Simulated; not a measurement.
# PdS2: properties of a relaxed candidate, part 2 of 3

The task, for PdS2: see whether it has a gap, which orbitals make up the states near it and how charge is shared, tighten the relaxation, compute its phonons and see how the gap depends on the functional.

DFT PBE, scalar-relativistic, plane waves, PAW. Earlier steps stand in the parts before.

### 7 Force constants and dispersion

input.yaml

```yaml
crystal:
  lattice:
    - [3.5524159743, 0.0, 0.0]
    - [-1.7762079871, 3.0764824785, 0.0]
    - [0.0, 0.0, 29.59946636]
  atoms:
    - { symbol: Pd, position: [0.0, 0.0, 0.2871673393] }
    - { symbol: S, position: [0.3333333333, 0.6666666667, 0.2452517178] }
    - { symbol: S, position: [0.6666666667, 0.3333333333, 0.3290829609] }
  periodic: [true, true, false]
basis:
  ecutwfc: 420
kpoints:
  mp_grid: { grid: [12, 12, 1] }
hamiltonian:
  xc: pbe
scf:
  occupations: { method: fixed }
output:
  eigenvalues: true
phonons:
  method: dfpt
  eigenvectors: true
  qmesh: [3, 3, 1]
  temperatures: { t_max: 1000, t_step: 100 }
  qpath:
    path:
      - [[0.0, 0.0, 0.0], [0.5, 0.0, 0.0], [0.33333333, 0.33333333, 0.0], [0.0, 0.0, 0.0], [0.0, 0.0, 0.5], [0.5, 0.0, 0.5], [0.33333333, 0.33333333, 0.5], [0.0, 0.0, 0.5]]
      - [[0.5, 0.0, 0.5], [0.5, 0.0, 0.0]]
      - [[0.33333333, 0.33333333, 0.5], [0.33333333, 0.33333333, 0.0]]
    npoints: 8
```

Launch:

```
dft run input.yaml --threads 1 --pin off --max-ram 2048MiB --backend cpu --events-out ev --progress --plain --runs-dir out
```

The log of the run:

```text
Warning: crystal.symmetry: narrowed to the stabiliser of the run's FFT grids — unitary ops 12 → 6. A phonons.method: dfpt run fills in the rows of the dynamical matrix that it does not solve by its symmetry operations, which is exact only for operations that map its FFT grids onto themselves: filled in by any other, the frequencies could depend on the order in which like atoms are typed, or, by more than the grids' own error, on where the crystal sits among the grids' points. Excluded: 6 operations. The run can therefore solve more perturbations, solve them on more k-points, or both, and cost more. For want of the inversions among the excluded, the run solves 1 more atom at a wavevector off the zone centre, unless another operation that is kept relates them there. What has been solved is averaged at the end over the group as it would stand without this narrowing, so modes that an excluded operation of that group ties stay degenerate at the zone centre, at a listed wavevector and on phonons.qmesh. The frequencies solved at two wavevectors that only an excluded operation relates can part slightly; on phonons.qmesh the dispersion is of the mean of their matrices. The dense grid has 24×24×200 points. For the translation: 6 operations, by (0, 0, 0.57433468) in fractions of the vectors along which the grid is laid, which is no whole number of grid spacings to 0.0001 of a spacing. Where that is a fraction whose denominator has no prime factor over 5 and divides a length that a grid can have (4096 at the most), another basis.ecutrho_ratio of 4 or more, another basis.ecutwfc, or accuracy: high, or medium where the input is at high, can give a grid that fits it (a half needs an even number of points, a quarter a multiple of four); the run can then solve fewer perturbations, or solve them on fewer k-points, but it stands on another grid, and a grid that fits is not thereby better converged. Where it is not, no grid fits. A small offset from such a fraction is changed by typing the atoms to more digits, or about another origin; another origin leaves a centring's translation as it is, and the part of a screw's or a glide's along its axis or plane. phonons.method: fd is no sure way round: it reduces its displacements by the same operations, its group is not narrowed and it draws no notice of that. dft run --dry-run shows the grid and draws this notice; the count of symmetry operations that it prints for the crystal is that of the run's own SCF. More: phonons.method in the input reference, under Limitations
Warning: RAYON_NUM_THREADS=1 ignored (pool sized by the plan → 1); use --threads N
Engine: dft, x86_64-unknown-linux-gnu
Pseudopotentials: kind: paw
Pseudopotential: Pd, paw, valence charge 18, recommended cutoff 420 eV (normal), Pd.paw
Pseudopotential: S, paw, valence charge 6, recommended cutoff 420 eV (normal), S.paw
Functional definition: PBE
  parameter kappa = 0.804
  parameter beta = 0.06672455060314922
  exchange = pbe_x(kappa = kappa, mu = beta*pi^2/3)
  correlation = pbe_c(beta = beta)
Crystal: 3 atoms, lattice volume = 323.491 Å³
Basis set: ecut = 420 eV, 6273 PW (Γ), exchange–correlation on 48×48×400 points (8 copies of the dense FFT grid, shifted against one another)
Bands: 19, of which v1, the nominal top of the filled ones, is band 15 counted from 1 (14 counted from 0)
Symmetry: 12 space group operations
k-points: 19 of 144 (irreducible under 6 space group operations, time reversal used)
Non-local potential: Pd, projectors of the file, l = 0: 2, l = 1: 2, l = 2: 2, l = 3: 1
Non-local potential: S, projectors of the file, l = 0: 2, l = 1: 2, l = 2: 2
PAW form: soft (Blöchl's): semilocal exchange-correlation on the pseudo side does not see the compensation charge
PAW one-centre angular grid: Pd, 590 points (default); XC on 64 Gauss nodes
PAW one-centre angular grid: S, 110 points (default); XC on 64 Gauss nodes
Initial density: superposition of atomic densities (neutral atoms: chi_scale 0, normalization atom), corrected by the library's trained network
Initial wavefunctions: pseudopotential atomic-orbital guess
Functional: x = pbe(κ = 0.804, μ = 0.2195149727645171), c = pbe(β = 0.06672455060314922)
SCF iter   1: F=—  HF=-8777.510061 eV  |F-HF|=—  |Δ(HF+E_count)|=         —  Δρ=1.34e-3  dr2=3.71e-3  ethr=1.77e-3  ⟨swp⟩=7.3  Hψ=2400  notcnv=0  defer=38
preconditioner: auto → none  [insulator: Δε(μ)=1.241 eV  Ē_g=8.962 eV  n_scr=16 (ndim 8)  ℏωp=9.7 eV  f_vac=0.788  ε∞_Penn≈2.2]
SCF iter   2: F=—  HF=-8777.510774 eV  |F-HF|=—  |Δ(HF+E_count)|=   7.12e-4  Δρ=5.55e-4  dr2=8.10e-4  ethr=1.24e-5  ⟨swp⟩=4.2  Hψ=1124  notcnv=0  defer=38
SCF iter   3: F=—  HF=-8777.511508 eV  |F-HF|=—  |Δ(HF+E_count)|=   7.34e-4  Δρ=8.26e-4  dr2=3.67e-3  ethr=2.70e-6  ⟨swp⟩=3.7  Hψ=885  notcnv=0  defer=38  recentre
SCF iter   4: F=—  HF=-8777.510947 eV  |F-HF|=—  |Δ(HF+E_count)|=   5.60e-4  Δρ=1.11e-4  dr2=1.81e-5  ethr=2.70e-6  ⟨swp⟩=2.5  Hψ=643  notcnv=0  defer=38
SCF iter   5: F=—  HF=-8777.510976 eV  |F-HF|=—  |Δ(HF+E_count)|=   2.81e-5  Δρ=5.09e-5  dr2=3.08e-6  ethr=6.03e-8  ⟨swp⟩=3.7  Hψ=835  notcnv=0  defer=38
SCF iter   6: F=—  HF=-8777.510972 eV  |F-HF|=—  |Δ(HF+E_count)|=   3.91e-6  Δρ=9.25e-6  dr2=2.31e-7  ethr=1.03e-8  ⟨swp⟩=2.9  Hψ=759  notcnv=0  defer=38
SCF iter   7: F=—  HF=-8777.510972 eV  |F-HF|=—  |Δ(HF+E_count)|=   1.92e-7  Δρ=1.01e-6  dr2=1.97e-9  ethr=7.70e-10  ⟨swp⟩=3.1  Hψ=713  notcnv=0  defer=38
SCF iter   8: F=—  HF=-8777.510972 eV  |F-HF|=—  |Δ(HF+E_count)|=   5.23e-9  Δρ=3.12e-7  dr2=2.36e-10  ethr=6.58e-12  ⟨swp⟩=3.6  Hψ=880  notcnv=0  defer=38
SCF iter   9: F=—  HF=-8777.510972 eV  |F-HF|=—  |Δ(HF+E_count)|=   1.68e-9  Δρ=1.01e-7  dr2=2.79e-11  ethr=1.00e-12  ⟨swp⟩=3.1  Hψ=750  notcnv=0  defer=38
SCF iter  10: F=-8777.510972 eV  HF=-8777.510972 eV  |F-HF|=2.91e-11  |Δ(HF+E_count)|=  1.46e-11  Δρ=1.55e-8  dr2=3.71e-13  ethr=1.00e-12  ⟨swp⟩=23.1  Hψ=3830  notcnv=0
SCF 1 converged in 10 iterations: F = -8777.510972 eV  dr2 = 3.71e-13
NSCF: frozen V_eff on 19 k-points
NSCF: frozen V_eff on 43 k-points
DFPT response loops at q = (0, 0, 0) (fractional): preconditioner auto → none (the input reference at scf.mixing.eps_inf says where Resta's filter doesn't serve); β = 0.50; Broyden in place of MSR1
NSCF: frozen V_eff on 156 k-points
DFPT response loops at q = (0, 0.3333333333333333, 0) (fractional): mixed as the last ones told, above
NSCF: frozen V_eff on 156 k-points
DFPT response loops at q = (0.3333333333333333, 0.3333333333333333, 0) (fractional): mixed as the last ones told, above
```

Run time: 12 min. Hardware: 1 thread of Intel Xeon Platinum 8488C (Sapphire Rapids), shared host.

Time ran out before the run ended; nothing from it is used below.

### 8 Phonons at the zone centre

input.yaml: that of step 7 with these lines changed.

```diff
@@ -23,9 +23 @@
   eigenvectors: true
-  qmesh: [3, 3, 1]
-  temperatures: { t_max: 1000, t_step: 100 }
-  qpath:
-    path:
-      - [[0.0, 0.0, 0.0], [0.5, 0.0, 0.0], [0.33333333, 0.33333333, 0.0], [0.0, 0.0, 0.0], [0.0, 0.0, 0.5], [0.5, 0.0, 0.5], [0.33333333, 0.33333333, 0.5], [0.0, 0.0, 0.5]]
-      - [[0.5, 0.0, 0.5], [0.5, 0.0, 0.0]]
-      - [[0.33333333, 0.33333333, 0.5], [0.33333333, 0.33333333, 0.0]]
-    npoints: 8
```

Launch:

```
dft run input.yaml --threads 1 --pin off --max-ram 2048MiB --backend cpu --events-out ev --progress --plain --runs-dir out
```

The log of the run:

```text
Warning: crystal.symmetry: narrowed to the stabiliser of the run's FFT grids — unitary ops 12 → 6. A phonons.method: dfpt run fills in the rows of the dynamical matrix that it does not solve by its symmetry operations, which is exact only for operations that map its FFT grids onto themselves: filled in by any other, the frequencies could depend on the order in which like atoms are typed, or, by more than the grids' own error, on where the crystal sits among the grids' points. Excluded: 6 operations. The run can therefore solve more perturbations, solve them on more k-points, or both, and cost more. What has been solved is averaged at the end over the group as it would stand without this narrowing, so modes that an excluded operation of that group ties stay degenerate at the zone centre, at a listed wavevector and on phonons.qmesh. The frequencies solved at two wavevectors that only an excluded operation relates can part slightly; on phonons.qmesh the dispersion is of the mean of their matrices. The dense grid has 24×24×200 points. For the translation: 6 operations, by (0, 0, 0.57433468) in fractions of the vectors along which the grid is laid, which is no whole number of grid spacings to 0.0001 of a spacing. Where that is a fraction whose denominator has no prime factor over 5 and divides a length that a grid can have (4096 at the most), another basis.ecutrho_ratio of 4 or more, another basis.ecutwfc, or accuracy: high, or medium where the input is at high, can give a grid that fits it (a half needs an even number of points, a quarter a multiple of four); the run can then solve fewer perturbations, or solve them on fewer k-points, but it stands on another grid, and a grid that fits is not thereby better converged. Where it is not, no grid fits. A small offset from such a fraction is changed by typing the atoms to more digits, or about another origin; another origin leaves a centring's translation as it is, and the part of a screw's or a glide's along its axis or plane. phonons.method: fd is no sure way round: it reduces its displacements by the same operations, its group is not narrowed and it draws no notice of that. dft run --dry-run shows the grid and draws this notice; the count of symmetry operations that it prints for the crystal is that of the run's own SCF. More: phonons.method in the input reference, under Limitations
Warning: RAYON_NUM_THREADS=1 ignored (pool sized by the plan → 1); use --threads N
Engine: dft, x86_64-unknown-linux-gnu
Pseudopotentials: kind: paw
Pseudopotential: Pd, paw, valence charge 18, recommended cutoff 420 eV (normal), Pd.paw
Pseudopotential: S, paw, valence charge 6, recommended cutoff 420 eV (normal), S.paw
Functional definition: PBE
  parameter kappa = 0.804
  parameter beta = 0.06672455060314922
  exchange = pbe_x(kappa = kappa, mu = beta*pi^2/3)
  correlation = pbe_c(beta = beta)
Crystal: 3 atoms, lattice volume = 323.491 Å³
Basis set: ecut = 420 eV, 6273 PW (Γ), exchange–correlation on 48×48×400 points (8 copies of the dense FFT grid, shifted against one another)
Bands: 19, of which v1, the nominal top of the filled ones, is band 15 counted from 1 (14 counted from 0)
Symmetry: 12 space group operations
k-points: 43 of 144 (irreducible under 2 space group operations, time reversal used)
Non-local potential: Pd, projectors of the file, l = 0: 2, l = 1: 2, l = 2: 2, l = 3: 1
Non-local potential: S, projectors of the file, l = 0: 2, l = 1: 2, l = 2: 2
PAW form: soft (Blöchl's): semilocal exchange-correlation on the pseudo side does not see the compensation charge
PAW one-centre angular grid: Pd, 590 points (default); XC on 64 Gauss nodes
PAW one-centre angular grid: S, 110 points (default); XC on 64 Gauss nodes
Initial density: superposition of atomic densities (neutral atoms: chi_scale 0, normalization atom), corrected by the library's trained network
Initial wavefunctions: pseudopotential atomic-orbital guess
Functional: x = pbe(κ = 0.804, μ = 0.2195149727645171), c = pbe(β = 0.06672455060314922)
SCF iter   1: F=—  HF=-8777.509952 eV  |F-HF|=—  |Δ(HF+E_count)|=         —  Δρ=1.34e-3  dr2=3.71e-3  ethr=1.77e-3  ⟨swp⟩=7.4  Hψ=5433  notcnv=0  defer=86
preconditioner: auto → none  [insulator: Δε(μ)=1.241 eV  Ē_g=8.961 eV  n_scr=16 (ndim 8)  ℏωp=9.7 eV  f_vac=0.788  ε∞_Penn≈2.2]
SCF iter   2: F=—  HF=-8777.510774 eV  |F-HF|=—  |Δ(HF+E_count)|=   8.22e-4  Δρ=5.56e-4  dr2=8.12e-4  ethr=1.24e-5  ⟨swp⟩=4.0  Hψ=2494  notcnv=0  defer=86
SCF iter   3: F=—  HF=-8777.511450 eV  |F-HF|=—  |Δ(HF+E_count)|=   6.75e-4  Δρ=7.88e-4  dr2=3.32e-3  ethr=2.71e-6  ⟨swp⟩=3.3  Hψ=1891  notcnv=0  defer=86  recentre
SCF iter   4: F=—  HF=-8777.510952 eV  |F-HF|=—  |Δ(HF+E_count)|=   4.98e-4  Δρ=1.11e-4  dr2=1.90e-5  ethr=2.71e-6  ⟨swp⟩=2.3  Hψ=1375  notcnv=0  defer=86
SCF iter   5: F=—  HF=-8777.510978 eV  |F-HF|=—  |Δ(HF+E_count)|=   2.65e-5  Δρ=5.07e-5  dr2=3.19e-6  ethr=6.34e-8  ⟨swp⟩=3.6  Hψ=1832  notcnv=0  defer=86
SCF iter   6: F=—  HF=-8777.510971 eV  |F-HF|=—  |Δ(HF+E_count)|=   6.75e-6  Δρ=1.04e-5  dr2=2.75e-7  ethr=1.06e-8  ⟨swp⟩=3.2  Hψ=1766  notcnv=0  defer=86
SCF iter   7: F=—  HF=-8777.510972 eV  |F-HF|=—  |Δ(HF+E_count)|=   2.97e-7  Δρ=1.45e-6  dr2=3.27e-9  ethr=9.18e-10  ⟨swp⟩=2.7  Hψ=1585  notcnv=0  defer=86
SCF iter   8: F=—  HF=-8777.510972 eV  |F-HF|=—  |Δ(HF+E_count)|=   4.46e-9  Δρ=2.52e-7  dr2=1.30e-10  ethr=1.09e-11  ⟨swp⟩=3.7  Hψ=2080  notcnv=0  defer=86
SCF iter   9: F=-8777.510972 eV  HF=-8777.510972 eV  |F-HF|=4.37e-11  |Δ(HF+E_count)|=   1.71e-9  Δρ=8.93e-8  dr2=1.93e-11  ethr=1.00e-12  ⟨swp⟩=24.3  Hψ=9420  notcnv=0
SCF 1 converged in 9 iterations: F = -8777.510972 eV  dr2 = 1.93e-11
DFPT response loops at Γ: preconditioner auto → none (the input reference at scf.mixing.eps_inf says where Resta's filter doesn't serve); β = 0.50; Broyden in place of MSR1
SCF converged after 9 iterations
Free energy (F): -8777.510972 eV
Harris-Foulkes:  -8777.510972 eV  (|F-HF|=4.37e-11)
Internal energy: -8777.510972 eV  (E = F + TS)
E sigma→0 (E₀):  -8777.510972 eV
Fermi energy:    -6.360774 eV
--- Per-component energies (eV) ---
  E_band       = -763.965898
  E_kinetic    = 722.142032
  E_local      = -49973.902851  (includes V_loc(G=0)·N_el)
  E_nonlocal   = 272.201286
  E_hartree    = 24468.285833
  E_xc         = -361.523516
  E_vxc        = -384.690305  (∫ρ·V_xc dr)
  E_paw        = -4948.798891  (= ΣΔE_a)
  E_vpaw       = -336.287543  (= ΣTr[D̂ρ^β])
  E_aug_tail   = 0.000213  (compensation charges beyond the density's cutoff)
  E_ewald      = 21044.084922
  E_smearing   = -0.000000  (= −TS)
  E_closure    = -0.000000  (closes the sum)
  Σ components = -8777.510972   (vs F -8777.510972, Δ=0.00e0)
--- Band table (eV; the first three rows and the last of 43) ---
  k-point 0: bands = ["-91.3579", "-57.0706", "-57.0706", "-56.9838", "-19.8031", "-17.9897", "-11.4442", "-11.4442", "-11.1925", "-9.2762", "-9.2762", "-7.2507", "-6.8772", "-6.3608", "-6.3608", "-3.7902", "-3.7902", "-0.7195", "-0.4378"]
  k-point 1: bands = ["-91.3578", "-57.0718", "-57.0709", "-56.9837", "-19.7287", "-17.9958", "-11.4471", "-11.3992", "-11.1189", "-9.3621", "-9.3208", "-7.4324", "-6.7572", "-6.4375", "-6.3681", "-4.1475", "-3.8765", "-0.5578", "-0.3188"]
  k-point 2: bands = ["-91.3577", "-57.0751", "-57.0718", "-56.9832", "-19.5150", "-18.0144", "-11.4338", "-11.2793", "-10.9083", "-9.6476", "-9.4111", "-7.8443", "-6.6355", "-6.4878", "-6.4582", "-4.8406", "-4.0366", "-0.1669", "-0.0142"]
  k-point 42: bands = ["-91.3571", "-57.0852", "-57.0785", "-56.9815", "-18.4134", "-18.1224", "-11.3339", "-11.0842", "-10.2887", "-9.9688", "-9.8185", "-8.5781", "-8.1449", "-7.7356", "-6.8209", "-4.9827", "-4.4109", "1.3047", "1.3969"]
--- Phonons (Γ-DFPT): 6 representative perturbations + reference, on 43 of 144 k-points (Σ response iterations 31) ---
  ASR residual: 2.666e-4 → 0.000e0 eV/Å²; symmetrization residual: 2.659e-5 eV/Å²
  The last average, over the group as it would stand without the narrowing to the FFT grids, took up to 7.415e-6 eV/Å² of the zone centre's force constants
  ASR residual per site (eV/Å²): 2.67e-4 4.47e-5 1.51e-4
  Γ frequencies (cm⁻¹): 0.00 0.00 0.00 264.18 264.18 297.44 308.85 308.85 329.34
  non-analytic LO–TO correction: not included (Born effective charges unavailable; polar crystals: no LO–TO splitting at Γ)
```

Run time: 2.7 min. Hardware: 1 thread of Intel Xeon Platinum 8488C (Sapphire Rapids), shared host; peak memory 1.2 GiB.

Optical levels at the zone centre, without the three acoustic modes (i: imaginary):

```
cm⁻¹   meV  modes
 264  32.8      2
 297  36.9      1
 309  38.3      2
 329  40.8      1
```

Displacements in the lowest optical mode (264 cm⁻¹), eigenvector over the root of the mass, scaled so that the longest move is 1. It is one member of a degenerate level, so its direction within the level is arbitrary.

```
atom      x      y     z
 Pd1   0.00   0.00  0.00
  S2   0.14   0.99  0.00
  S3  -0.14  -0.99  0.00
```

Displacements in the highest mode (329 cm⁻¹), eigenvector over the root of the mass, scaled so that the longest move is 1.

```csv
atom,x,y,z
Pd1,0.00,0.00,-0.60
S2,0.00,0.00,1.00
S3,0.00,0.00,1.00
```

(Continued in part 3 of 3.)
